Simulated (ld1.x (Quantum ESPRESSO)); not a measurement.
# A PAW potential for Ac, from input to tests

Task: generate the file, and judge it by its errors in other configurations, its logarithmic derivatives, its ghosts and its cutoff.

The numbers are computed with ld1.x (Quantum ESPRESSO) 7.5 (PBEsol, scalar-relativistic, spin-unpolarised reference atom).

### Step 1. Settings

The settings as typed:

| Property | Result |
| --- | --- |
| element | actinium (Ac, Z = 89) |
| type | PAW |
| frozen core | [Xe] 4f14 |
| valence charge | 21 |
| reference configuration | 5d10 5f0 6s2 6p6 6d1 7s1.5 7p0 (charge +0.5) |
| partial waves | 6s (bound): rcut 2.35, rcutus 2.80 bohr; 7s (bound): rcut 2.35, rcutus 2.80 bohr; 6p (bound): rcut 3.25, rcutus 3.60 bohr; 7p (bound, empty): rcut 3.25, rcutus 3.60 bohr; 5d (bound): rcut 1.25, rcutus 1.30 bohr; 6d (bound): rcut 1.25, rcutus 1.30 bohr; 5f (bound, empty): rcut 1.85, rcutus 2.40 bohr; 5f channel at 2.15 Ry: rcut 1.85, rcutus 2.40 bohr |
| local potential | all-electron potential smoothed inside 1.50 bohr (lloc = -1) |
| core correction | Bessel-smoothed model core, default radius (core density twice the valence density) |
| augmentation charge | BESSEL, radius 1.35 bohr |

### Step 2. Generating the potential

Input file Ac.in:

```
 &input
   title='Ac', zed=89., rel=1, dft='PBESOL', iswitch=3,
   config='[Rn] 5f0 6d1 7s1.5 7p0',
   nld=4, rlderiv=3.90, eminld=-8.0, emaxld=5.0, deld=0.04
 /
 &inputp
   pseudotype=3, lpaw=.true., tm=.true., lloc=-1, rcloc=1.50,
   nlcc=.true., new_core_ps=.true.,
   which_augfun='BESSEL', rmatch_augfun=1.35,
   file_pseudopw='Ac.UPF', file_wfcaegen='ae.wfc', file_wfcncgen='nc.wfc', file_beta='beta', file_chi='chi', file_wfcusgen='us.wfc'
 /
8
6S  1  0   2.00   0.00  2.35  2.80  0.0
7S  2  0   1.50   0.00  2.35  2.80  0.0
6P  2  1   6.00   0.00  3.25  3.60  0.0
7P  3  1   0.00   0.00  3.25  3.60  0.0
5D  3  2  10.00   0.00  1.25  1.30  0.0
6D  4  2   1.00   0.00  1.25  1.30  0.0
5F  4  3   0.00   0.00  1.85  2.40  0.0
5F  4  3   0.00   2.15  1.85  2.40  0.0
 &test
   configts(1)='5d10 5f0 6s2 6p6 6d1 7s1.5 7p0'
 /
```

Started as:

```console
ld1.x < Ac.in > Ac.out
```

The output, Ac.out (without the banner and most projector matrices):

```text
     Program LD1 v.7.5
     --------------------------- All-electron run ----------------------------

     Ac
     scalar relativistic calculation

     atomic number is 89.00
     dft =PBESOL   lsd =0 sic =0 latt =0  beta=0.20 tr2=1.0E-14
     Exchange-correlation= PBESOL
                           (   1   4  10   8   0   0   0)
     mesh =1289 r(mesh) = 100.62127 a.u. xmin = -7.00 dx = 0.01250
     1 Ry =  13.60569312 eV, c = 137.03599908

     n l     nl                  e(Ry)          e(Ha)          e(eV)
     1 0     1S 1( 2.00)     -7871.1424     -3935.5712   -107092.3480
     2 0     2S 1( 2.00)     -1453.2541      -726.6271    -19772.5294
     2 1     2P 1( 6.00)     -1219.9441      -609.9721    -16598.1856
     3 0     3S 1( 2.00)      -362.5348      -181.2674     -4932.5366
     3 1     3P 1( 6.00)      -297.2333      -148.6166     -4044.0645
     4 0     4S 1( 2.00)       -90.2051       -45.1026     -1227.3035
     4 1     4P 1( 6.00)       -68.8563       -34.4282      -936.8380
     3 2     3D 1(10.00)      -237.8122      -118.9061     -3235.6004
     5 0     5S 1( 2.00)       -19.5170        -9.7585      -265.5416
     5 1     5P 1( 6.00)       -13.0715        -6.5357      -177.8463
     4 2     4D 1(10.00)       -46.4377       -23.2189      -631.8177
     6 0     6S 1( 2.00)        -3.1913        -1.5957       -43.4199
     5 2     5D 1(10.00)        -6.0917        -3.0458       -82.8817
     4 3     4F 1(14.00)       -22.3125       -11.1562      -303.5770
     6 1     6P 1( 6.00)        -1.6832        -0.8416       -22.9014
     5 3     5F 1( 0.00)        -0.1977        -0.0988        -2.6897
     6 2     6D 1( 1.00)        -0.3510        -0.1755        -4.7754
     7 0     7S 1( 1.50)        -0.4614        -0.2307        -6.2779
     7 1     7P 1( 0.00)        -0.2256        -0.1128        -3.0688

     final scf error:  9.3E-15 reached in  37 iterations

     Etot =  -51394.700530 Ry,  -25697.350265 Ha, -699260.523558 eV

     Ekin =   59713.927047 Ry,   29856.963524 Ha,  812449.366574 eV
     Encl = -129483.851100 Ry,  -64741.925550 Ha,-1761717.542452 eV
     Eh   =   19251.880746 Ry,    9625.940373 Ha,  261935.181471 eV
     Exc  =    -876.657223 Ry,    -438.328612 Ha,  -11927.529152 eV

     normalization and overlap integrals

     s(1S/1S) =  1.000000  <r> =   0.0143  <r2> =    0.0003  r(max) =   0.0086
     s(2S/2S) =  1.000000  <r> =   0.0602  <r2> =    0.0043  r(max) =   0.0510
     s(2P/2P) =  1.000000  <r> =   0.0556  <r2> =    0.0038  r(max) =   0.0428
     s(3S/3S) =  1.000000  <r> =   0.1552  <r2> =    0.0276  r(max) =   0.1439
     s(3P/3P) =  1.000000  <r> =   0.1588  <r2> =    0.0293  r(max) =   0.1457
     s(4S/4S) =  1.000000  <r> =   0.3377  <r2> =    0.1286  r(max) =   0.3203
     s(4P/4P) =  1.000000  <r> =   0.3626  <r2> =    0.1493  r(max) =   0.3409
     s(3D/3D) =  1.000000  <r> =   0.1442  <r2> =    0.0243  r(max) =   0.1193
     s(5S/5S) =  1.000000  <r> =   0.7138  <r2> =    0.5694  r(max) =   0.6696
     s(5P/5P) =  1.000000  <r> =   0.8047  <r2> =    0.7268  r(max) =   0.7493
     s(4D/4D) =  1.000000  <r> =   0.3774  <r2> =    0.1640  r(max) =   0.3452
     s(6S/6S) =  1.000000  <r> =   1.5982  <r2> =    2.8532  r(max) =   1.4533
     s(5D/5D) =  1.000000  <r> =   0.9609  <r2> =    1.0500  r(max) =   0.8597
     s(4F/4F) =  1.000000  <r> =   0.3788  <r2> =    0.1688  r(max) =   0.3009
     s(6P/6P) =  1.000000  <r> =   1.9725  <r2> =    4.3796  r(max) =   1.7531
     s(5F/5F) =  1.000000  <r> =   2.0163  <r2> =    5.4921  r(max) =   1.2666
     s(6D/6D) =  1.000000  <r> =   3.3408  <r2> =   13.0627  r(max) =   2.6153
     s(7S/7S) =  1.000000  <r> =   4.1409  <r2> =   19.2171  r(max) =   3.6651
     s(7P/7P) =  1.000000  <r> =   5.6335  <r2> =   35.7511  r(max) =   4.8859

     ------------------------ End of All-electron run ------------------------

     --------------------- Generating PAW atomic setup --------------------

      Generating local potential from pseudized AE potential:
      Matching radius rcloc =   1.5000

      Local pseudo, rcloc= 1.509 Estimated cut-off energy=    10.83 Ry

      Computing core charge for nlcc:

       r > 0.70 : true rho core
      Core charge pseudized with two Bessel functions
      Integrated core pseudo-charge :  24.41
      Wfc-us  6S rcutus= 2.819  Estimated cut-off energy=     7.21 Ry
      Wfc-us  7S rcutus= 2.819  Estimated cut-off energy=    14.64 Ry
      Wfc-us  6P rcutus= 3.620  Estimated cut-off energy=     6.76 Ry
      Wfc-us  7P rcutus= 3.620  Estimated cut-off energy=    12.67 Ry
      Wfc-us  5D rcutus= 1.299  Estimated cut-off energy=    71.06 Ry
      Wfc-us  6D rcutus= 1.299  Estimated cut-off energy=   116.06 Ry
      Wfc-us  5F rcutus= 2.426  Estimated cut-off energy=    26.76 Ry
      Wfc-us  5F rcutus= 2.426  Estimated cut-off energy=    24.13 Ry

     Required augmentation: BESSEL   radius:    1.350000
     Suggested rho cutoff for augmentation:  82.94 Ry

     Estimated PAW energy =-1154.325358 Ryd

     The PAW screened D coefficients
    10.88365     8.91512     0.00000     0.00000     0.00000     0.00000
     0.00000     0.00000
     8.91512     6.76833     0.00000     0.00000     0.00000     0.00000
     0.00000     0.00000
     0.00000     0.00000     0.17825     2.13947     0.00000     0.00000
     0.00000     0.00000
     0.00000     0.00000     2.13947     3.11049     0.00000     0.00000
     0.00000     0.00000
     0.00000     0.00000     0.00000     0.00000    -2.84740    -0.51294
     0.00000     0.00000
     0.00000     0.00000     0.00000     0.00000    -0.51294    -0.26355
     0.00000     0.00000
     0.00000     0.00000     0.00000     0.00000     0.00000     0.00000
    -0.39281     0.04420
     0.00000     0.00000     0.00000     0.00000     0.00000     0.00000
     0.04420     0.45218

     The PAW descreened D coefficients (US)
     1.15560    -2.78005     0.00000     0.00000     0.00000     0.00000
     0.00000     0.00000
    -2.78005    -2.63950     0.00000     0.00000     0.00000     0.00000
     0.00000     0.00000
     0.00000     0.00000    11.70757    -6.85857     0.00000     0.00000
     0.00000     0.00000
     0.00000     0.00000    -6.85857   -11.44703     0.00000     0.00000
     0.00000     0.00000
     0.00000     0.00000     0.00000     0.00000    -0.35459    -0.94831
     0.00000     0.00000
     0.00000     0.00000     0.00000     0.00000    -0.94831    -0.63547
     0.00000     0.00000
     0.00000     0.00000     0.00000     0.00000     0.00000     0.00000
     8.93138     7.05050
     0.00000     0.00000     0.00000     0.00000     0.00000     0.00000
     7.05050     4.42795

     ------------------- End of pseudopotential generation -------------------

     [... the all-electron block is printed once more ...]


     Computing logarithmic derivative in   3.87728
     Computing logarithmic derivative in   3.87728
     Computing the partial wave expansion
     R is outside the sphere for l=    0 j= 0.00
     R is outside the sphere for l=    0 j= 0.00
     R is outside the sphere for l=    1 j= 0.00
     R is outside the sphere for l=    1 j= 0.00
     R is outside the sphere for l=    2 j= 0.00
     R is outside the sphere for l=    2 j= 0.00
     R is outside the sphere for l=    3 j= 0.00
     R is outside the sphere for l=    3 j= 0.00

     ---------------------- Testing the pseudopotential ----------------------

     Ac
     scalar relativistic calculation

     atomic number is 89.00   valence charge is 21.00
     dft = SLA  PW   PSX  PSC   lsd =0 sic =0 latt =0  beta=0.20 tr2=1.0E-14
     mesh =1289 r(mesh) = 100.62127 xmin = -7.00 dx = 0.01250

     n l     nl             e AE (Ry)        e PS (Ry)    De AE-PS (Ry)
     3 2     5D   1(10.00)       -6.09169       -6.09184        0.00015
     4 3     5F   1( 0.00)       -0.19769       -0.19795        0.00026
     1 0     6S   1( 2.00)       -3.19130       -3.19148        0.00017
     2 1     6P   1( 6.00)       -1.68322       -1.68451        0.00128
     4 2     6D   1( 1.00)       -0.35099       -0.35102        0.00003
     2 0     7S   1( 1.50)       -0.46142       -0.46142       -0.00000
     3 1     7P   1( 0.00)       -0.22555       -0.22469       -0.00086

     eps = 2.2E-15  iter = 36

     Etot =  -51394.700530 Ry,  -25697.350265 Ha, -699260.523558 eV
     Etotps = -1154.325375 Ry,    -577.162687 Ha,  -15705.396812 eV

     Ekin =     574.295775 Ry,     287.147887 Ha,    7813.692073 eV
     Encl =   -1098.408463 Ry,    -549.204231 Ha,  -14944.608466 eV
     Ehrt =     246.446063 Ry,     123.223032 Ha,    3353.069508 eV
     Ecxc =    -876.658750 Ry,    -438.329375 Ha,  -11927.549928 eV
     (Ecc =     -85.942883 Ry,     -42.971441 Ha,   -1169.312486 eV)

     ---------------------- End of pseudopotential test ----------------------
```

It took 3.2 s on 1 thread, shared host. This counts the later configuration tests of the new file too.

All-electron and pseudo partial waves u(r) = r·R(r), from the program's wave files:

| r (bohr) | 7s AE | 7s PS | 5f AE | 5f PS |
| --- | --- | --- | --- | --- |
| 0.180 | 0.0212 | 0.2372 | -0.2762 | 0.0004 |
| 0.360 | 0.0274 | 0.4468 | -0.2248 | 0.0066 |
| 0.540 | -0.1800 | 0.6053 | 0.1373 | 0.0301 |
| 0.720 | -0.0979 | 0.6974 | 0.4456 | 0.0831 |
| 0.900 | 0.0949 | 0.7174 | 0.6287 | 0.1700 |
| 1.080 | 0.2383 | 0.6695 | 0.7122 | 0.2834 |
| 1.260 | 0.2882 | 0.5664 | 0.7333 | 0.4045 |
| 1.440 | 0.2575 | 0.4258 | 0.7191 | 0.5097 |
| 1.620 | 0.1738 | 0.2670 | 0.6862 | 0.5790 |
| 1.800 | 0.0630 | 0.1075 | 0.6439 | 0.6039 |
| 1.980 | -0.0557 | -0.0397 | 0.5981 | 0.5897 |
| 2.160 | -0.1698 | -0.1674 | 0.5520 | 0.5520 |
| 2.340 | -0.2721 | -0.2736 | 0.5076 | 0.5077 |
| 2.520 | -0.3590 | -0.3601 | 0.4660 | 0.4660 |
| 2.700 | -0.4297 | -0.4298 | 0.4276 | 0.4276 |
| 2.880 | -0.4846 | -0.4846 | 0.3925 | 0.3925 |
| 3.060 | -0.5249 | -0.5249 | 0.3607 | 0.3607 |
| 3.240 | -0.5525 | -0.5525 | 0.3319 | 0.3319 |
| 3.420 | -0.5688 | -0.5688 | 0.3060 | 0.3060 |
| 3.600 | -0.5757 | -0.5757 | 0.2824 | 0.2824 |
| 3.780 | -0.5747 | -0.5747 | 0.2611 | 0.2611 |
| 3.960 | -0.5670 | -0.5670 | 0.2416 | 0.2416 |
| 4.140 | -0.5540 | -0.5540 | 0.2238 | 0.2238 |
| 4.320 | -0.5367 | -0.5367 | 0.2074 | 0.2074 |
| 4.500 | -0.5161 | -0.5161 | 0.1923 | 0.1923 |
| 4.680 | -0.4931 | -0.4931 | 0.1783 | 0.1783 |

### Step 3. Testing the new file in other configurations

Input file Ac.test.in:

```
 &input
   title='Ac', zed=89., rel=1, dft='PBESOL', iswitch=2,
   config='[Rn] 5f0 6d1 7s1.5 7p0'
 /
 &test
   file_pseudo='Ac.UPF', nconf=8,
   configts(1)='5d10 5f0 6s2 6p6 6d1 7s1.5 7p0',
   configts(2)='5d10 5f0 6s2 6p6 6d1 7s2 7p0',
   configts(3)='5d10 5f0 6s2 6p6 6d1 7s1 7p0',
   configts(4)='5d10 5f0 6s2 6p6 6d1 7s0 7p0',
   configts(5)='5d9 5f0 6s2 6p6 6d1 7s2 7p0',
   configts(6)='5d10 5f0 6s2 6p6 6d0 7s2 7p0',
   configts(7)='5d10 5f0 6s2 6p6 6d1.5 7s1.5 7p0',
   configts(8)='5d10 5f0 6s2 6p6 6d0 7s0 7p0'
 /
```

Started as:

```console
ld1.x < Ac.test.in > Ac.test.out
```

Ac.test.out, the pseudopotential blocks:

```text
     ---------------------- Testing the pseudopotential ----------------------

     Ac
     scalar relativistic calculation

     atomic number is 89.00   valence charge is 21.00
     dft =SLA  PW   PSX  PSC   lsd =0 sic =0 latt =0  beta=0.20 tr2=1.0E-14
     mesh =1289 r(mesh) = 100.62127 xmin = -7.00 dx = 0.01250

     n l     nl             e AE (Ry)        e PS (Ry)    De AE-PS (Ry)
     3 2     5D   1(10.00)       -6.09169       -6.09185        0.00016
     4 3     5F   1( 0.00)       -0.19769       -0.19795        0.00026
     1 0     6S   1( 2.00)       -3.19130       -3.19148        0.00018
     2 1     6P   1( 6.00)       -1.68322       -1.68451        0.00129
     4 2     6D   1( 1.00)       -0.35099       -0.35102        0.00003
     2 0     7S   1( 1.50)       -0.46142       -0.46142       -0.00000
     3 1     7P   1( 0.00)       -0.22555       -0.22469       -0.00087

     eps = 6.4E-15  iter = 42

     Etot =  -51394.700530 Ry,  -25697.350265 Ha, -699260.523558 eV
     Etotps = -1154.325391 Ry,    -577.162695 Ha,  -15705.397028 eV

     Ekin =     574.295483 Ry,     287.147741 Ha,    7813.688098 eV
     Encl =   -1098.408131 Ry,    -549.204065 Ha,  -14944.603950 eV
     Ehrt =     246.446008 Ry,     123.223004 Ha,    3353.068761 eV
     Ecxc =    -876.658751 Ry,    -438.329375 Ha,  -11927.549936 eV
     (Ecc =     -85.942883 Ry,     -42.971441 Ha,   -1169.312486 eV)

     ---------------------- End of pseudopotential test ----------------------
```

7 tests gave no usable energy difference (5d10 5f0 6s2 6p6 6d1 7s2 7p0; 5d10 5f0 6s2 6p6 6d1 7s1 7p0; 5d10 5f0 6s2 6p6 6d1 7s0 7p0; 5d9 5f0 6s2 6p6 6d1 7s2 7p0; others); the test run stopped with "negative rho".

### Step 4. Scattering by logarithmic derivatives

Taken from the files of the generation run. The phase is arctan(r·u′/u) with u = r·R, unwrapped, with energies in Ry. A pole is an energy at which the radial function vanishes at the test radius. The pseudo phase is shifted by a multiple of π to meet the all-electron one at the reference energy. Levels narrower than the energy grid can be missing from the poles. Left out: p, where the overlap operator is not positive , so their phases aren't trusted. The last column is the largest difference on the grid between −1 and +1 Ry.

| channel | radius (bohr) | reference (Ry) | poles AE | poles PS | window around the reference with phases within 0.05 rad (Ry) | largest difference near zero (rad) |
| --- | --- | --- | --- | --- | --- | --- |
| s | 3.88 | -0.46 | -3.16, 0.69 | -6.78, -3.16, 0.71 | -3.2 to 2.0 | 0.005 |
| d | 3.88 | -0.35 | 0.09, 3.49 | 0.09, 3.48 | the whole range | 0.000 |
| f | 3.88 | -0.20 | -0.11, 2.20 | -0.11, 2.19 | below 3.6 | 0.011 |

Phases (rad) along the scan:

| E (Ry) | f AE | f PS | d AE | d PS |
| --- | --- | --- | --- | --- |
| -8.00 | 1.480 | 1.480 | 1.477 | 1.477 |
| -7.52 | 1.477 | 1.477 | 1.474 | 1.474 |
| -7.04 | 1.474 | 1.474 | 1.471 | 1.471 |
| -6.56 | 1.471 | 1.471 | 1.467 | 1.467 |
| -6.08 | 1.467 | 1.467 | 1.463 | 1.463 |
| -5.60 | 1.463 | 1.463 | 1.458 | 1.458 |
| -5.12 | 1.458 | 1.458 | 1.452 | 1.452 |
| -4.64 | 1.452 | 1.452 | 1.446 | 1.446 |
| -4.16 | 1.446 | 1.446 | 1.438 | 1.438 |
| -3.68 | 1.438 | 1.438 | 1.428 | 1.428 |
| -3.20 | 1.428 | 1.428 | 1.417 | 1.417 |
| -2.72 | 1.417 | 1.417 | 1.401 | 1.401 |
| -2.24 | 1.401 | 1.401 | 1.379 | 1.379 |
| -1.76 | 1.380 | 1.380 | 1.345 | 1.345 |
| -1.28 | 1.348 | 1.348 | 1.281 | 1.281 |
| -0.80 | 1.287 | 1.287 | 1.082 | 1.082 |
| -0.32 | 0.899 | 0.898 | -0.991 | -0.992 |
| 0.16 | -1.860 | -1.861 | -1.605 | -1.605 |
| 0.64 | -2.347 | -2.352 | -1.768 | -1.768 |
| 1.12 | -4.110 | -4.114 | -2.026 | -2.027 |
| 1.60 | -4.559 | -4.559 | -3.412 | -3.416 |
| 2.08 | -4.691 | -4.691 | -4.402 | -4.403 |
| 2.56 | -4.774 | -4.774 | -4.586 | -4.587 |
| 3.04 | -4.867 | -4.870 | -4.665 | -4.665 |
| 3.52 | -5.081 | -5.108 | -4.715 | -4.716 |
| 4.00 | -6.646 | -6.942 | -4.758 | -4.759 |
| 4.48 | -7.587 | -7.640 | -4.806 | -4.807 |
| 4.96 | -7.736 | -7.766 | -4.878 | -4.882 |

### Step 5. Cutoff and ghost test in a Bessel basis

This step uses the generator's waves and projectors in a separate script. Basis: spherical Bessel functions vanishing at 20 bohr, q² up to the cutoff; potential fixed at the reference.

No cutoffs are read. The overlap operator is not positive in p (lowest eigenvalue -0.632), so the test is not defined there. Ghost test: ghost state, bound below the all-electron valence or empty levels of the same l: s at -92.4 eV (p not tested).

### Step 6. Results

| quantity | value |
| --- | --- |
| cutoffs | not determined |
| bound ghosts | s at -92.44 eV |
| largest miss of a reference level | 17 meV (6p) |
| configuration tests | no usable energy difference |
| largest phase difference near zero energy, channels read | 0.011 rad |
| lowest eigenvalue of the overlap (Bessel basis) | -0.632 (p) |

What this shows: It has a bound ghost (s), a state that the atom doesn't have, and that rules the file out. The overlap operator is not positive definite in p, so a plane-wave run would break down once the basis is large enough. The test run broke off, so later configurations gave nothing; no test gave an energy difference. No cutoffs are read. Near zero energy the phases of the channels with partial waves that could be evaluated agree within 0.011 rad. The pseudo curves have a pole with no partner nearby in the atom's: s at -6.78 Ry. All of this concerns the isolated atom, not yet a solid.
